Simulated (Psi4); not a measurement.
**U-revPBE/def2-TZVPP run of GeH3 (SMILES [GeH3])**

What is the vertical doublet–quartet gap of GeH3 at U-revPBE/def2-TZVPP? 

The calculation is run with Psi4 1.11.

**1. Starting point**

GeH3: 4 atoms, total charge 0, spin state doublet. SMILES: `[GeH3]`. Geometry: relaxed at PBE0-D4/def2-TZVP.

Bond lengths: Ge1–H2 1.539 Å, Ge1–H3 1.539 Å, Ge1–H4 1.539 Å. Angles: H2–Ge1–H3 111.1°, H2–Ge1–H4 111.1°, H3–Ge1–H4 111.1°.

**2. Energy and gradient at U-revPBE/def2-TZVPP**

Contents of input.dat:

```
memory 2200 MB

molecule {
  0 2
  Ge     0.214600    -0.125900    -0.249400
  H      1.055000     0.109600     1.018300
  H     -0.882800    -1.175900    -0.000100
  H     -0.386800     1.192200    -0.768800
  units angstrom
  symmetry c1
  no_reorient
  no_com
}

set basis def2-TZVPP
set reference uks
set puream true
set e_convergence 1e-09
set d_convergence 1e-08
set scf_type pk
set dft_radial_points 99
set dft_spherical_points 590
set maxiter 100

e_tot, wfn = gradient('revpbe', return_wfn=True)
oeprop(wfn, 'WIBERG_LOWDIN_INDICES', 'MULLIKEN_CHARGES', 'DIPOLE')
```

Command:

```console
$ psi4 -i input.dat -o output.dat -n 1
```

output.dat (excerpt; [...] marks lines left out):

```text
[...]
  Running in c1 symmetry.
[...]
  Nuclear repulsion =   33.632092845179443
[...]
  Multiplicity = 2
[...]
  Nalpha       = 18
  Nbeta        = 17
[...]
    Number of basis functions: 90
[...]
   @UKS iter   1: -2076.79357945169977   -1.28412e+00   3.60796e-02 ADIIS/DIIS
[...]
   @UKS iter  12: -2078.58841355840468   -4.09273e-12   2.69389e-09 DIIS
[...]
   @S^2 Observed:                7.521976381E-01
[...]
    Orbital Energies [Eh]
    ---------------------
    Alpha Occupied:
       1A   -397.084358     2A    -49.168576     3A    -43.774965
       4A    -43.772866     5A    -43.772866     6A     -5.973253
       7A     -4.189468     8A     -4.184518     9A     -4.184518
      10A     -1.092531    11A     -1.091633    12A     -1.091633
      13A     -1.087839    14A     -1.087839    15A     -0.502949
      16A     -0.313890    17A     -0.313888    18A     -0.190682
    Alpha Virtual:
      19A      0.001733    20A      0.021531    21A      0.021533
      22A      0.123071    23A      0.147261    24A      0.147261
      25A      0.175694    26A      0.175694    27A      0.259445
[...]
  @UKS Final Energy: -2078.58841355840468
   => Energetics <=
    Nuclear Repulsion Energy =             33.6320928451794430
    One-Electron Energy =               -2962.8567070890717332
    Two-Electron Energy =                 930.5659770242016293
    DFT Exchange-Correlation Energy =     -79.9297763387142766
    Empirical Dispersion Energy =           0.0000000000000000
    VV10 Nonlocal Energy =                  0.0000000000000000
    Total Energy =                      -2078.5884135584046817
  UHF NO Occupations:
  HONO-2 :   16  A 1.9997398
  HONO-1 :   17  A 1.9994515
[...]
  -Total Gradient:
     Atom            X                  Y                   Z
    ------   -----------------  -----------------  -----------------
       1       -0.002483994442     0.001469343256     0.002899840606
       2       -0.002312847908    -0.000676322473    -0.003577573545
       3        0.003086331343     0.002901403635    -0.000732175389
       4        0.001710570836    -0.003694358208     0.001409923782
[...]
 Multipole Moments:
 ------------------------------------------------------------------------------------
     Multipole            Electronic (a.u.)      Nuclear  (a.u.)        Total (a.u.)
 ------------------------------------------------------------------------------------
 L = 1.  Multiply by 2.5417464519 to convert [e a0] to [Debye]
 Dipole X            :        -12.5622095           12.5715920            0.0093825
 Dipole Y            :          7.3699262           -7.3754121           -0.0054859
 Dipole Z            :         14.5993450          -14.6102286           -0.0108836
 Magnitude           :                                                    0.0153811
[...]
  Mulliken Charges: (a.u.)
   Center  Symbol    Alpha    Beta     Spin     Total
       1    GE    16.43900 15.50748  0.93152  0.05352
       2     H     0.52033  0.49750  0.02282 -0.01783
       3     H     0.52034  0.49751  0.02283 -0.01785
       4     H     0.52033  0.49751  0.02283 -0.01784
   Total alpha = 18.00000, Total beta = 17.00000, Total charge = -0.00000
  Wiberg Bond Indices using Orthogonal Lowdin Orbitals:
  Total Bond Index:
  Irrep: 1 Size: 4 x 4
[...]
```

Run time: 14 s. Hardware: 1 thread of Intel Xeon 6975P-C (Granite Rapids), shared host; peak memory 0.89 GiB.

**3. The quartet at the same level**

Contents of geh3.xyz:

```xyz
4
GeH3
Ge     0.214600    -0.125900    -0.249400
H      1.055000     0.109600     1.018300
H     -0.882800    -1.175900    -0.000100
H     -0.386800     1.192200    -0.768800
```

Contents of geh3.py:

```python
import psi4

psi4.set_memory(2200000000)
psi4.set_num_threads(1)
psi4.core.set_output_file('run.log', False)

with open('geh3.xyz') as f:
    atoms = ''.join(f.readlines()[2:])
mol = psi4.geometry('0 4\n' + atoms + 'symmetry c1')

psi4.set_options({
    'basis': 'def2-TZVPP',
    'reference': 'uks',
    'puream': True,
    'e_convergence': 1e-09,
    'd_convergence': 1e-08,
    'scf_type': 'pk',
    'dft_radial_points': 99,
    'dft_spherical_points': 590,
    'maxiter': 100,
})

result = psi4.gradient("revpbe")
print('gradient / Eh bohr^-1')
print(result.np.round(6))
```

Command:

```console
$ python geh3.py
```

run.log (excerpt; [...] marks lines left out):

```text
[...]
  Running in c1 symmetry.
[...]
  Nuclear repulsion =   33.632092845179443
[...]
  Multiplicity = 4
[...]
  Nalpha       = 19
  Nbeta        = 16
[...]
    Number of basis functions: 90
[...]
   @UKS iter   1: -2076.60797762616312   -1.09852e+00   3.55736e-02 ADIIS/DIIS
[...]
   @UKS iter  24: -2078.30344968279178   -4.54747e-13   1.52051e-09 DIIS
[...]
   @S^2 Observed:                3.753253625E+00
[...]
  @UKS Final Energy: -2078.30344968279178
   => Energetics <=
    Nuclear Repulsion Energy =             33.6320928451794430
    One-Electron Energy =               -2961.5070211932475104
    Two-Electron Energy =                 929.4759065682142136
    DFT Exchange-Correlation Energy =     -79.9044279029382949
    Empirical Dispersion Energy =           0.0000000000000000
    VV10 Nonlocal Energy =                  0.0000000000000000
    Total Energy =                      -2078.3034496827917792
  UHF NO Occupations:
  HONO-2 :   17  A 1.0000000
  HONO-1 :   18  A 1.0000000
[...]
 Multipole Moments:
 ------------------------------------------------------------------------------------
     Multipole            Electronic (a.u.)      Nuclear  (a.u.)        Total (a.u.)
 ------------------------------------------------------------------------------------
 L = 1.  Multiply by 2.5417464519 to convert [e a0] to [Debye]
 Dipole X            :          1.0363951           -0.8784999            0.1578952
 Dipole Y            :         -0.5221383            0.5153921           -0.0067462
 Dipole Z            :         -0.9399292            1.0209594            0.0810302
 Magnitude           :                                                    0.1776015
[...]
  -Total Gradient:
     Atom            X                  Y                   Z
    ------   -----------------  -----------------  -----------------
       1        0.063494010692     0.015133691199     0.087581419706
       2       -0.080397183239    -0.017473929996    -0.105687616960
       3        0.014109650634     0.028173660183     0.000290034329
       4        0.002793396362    -0.025833291024     0.017816360810
[...]
```

On the terminal:

```text
gradient / Eh bohr^-1
[[ 0.063494  0.015134  0.087581]
 [-0.080397 -0.017474 -0.105688]
 [ 0.01411   0.028174  0.00029 ]
 [ 0.002793 -0.025833  0.017816]]
```

It took 21 s on 1 thread of Intel Xeon 6975P-C (Granite Rapids), shared host; peak memory 0.89 GiB.

**4. What came out**

At U-revPBE/def2-TZVPP:

| quantity | value |
| --- | --- |
| doublet: total energy | -2078.58841 Eh |
| doublet: dipole moment | 0.04 D |
| doublet: HOMO energy (highest over α and β) | -5.19 eV |
| doublet: LUMO energy (lowest over α and β) | -3.57 eV |
| doublet: ⟨S²⟩ | 0.752 |
| doublet: largest force on an atom | 0.222 eV/Å |
| quartet: total energy | -2078.30345 Eh |
| quartet: dipole moment | 0.45 D |
| quartet: HOMO energy (highest over α and β) | -1.34 eV |
| quartet: ⟨S²⟩ | 3.753 |
| quartet: largest force on an atom | 6.887 eV/Å |
| vertical energy of the quartet above the doublet | 7.754 eV |

In words: At this shape the quartet lies 7.75 eV (179 kcal/mol) above the doublet.
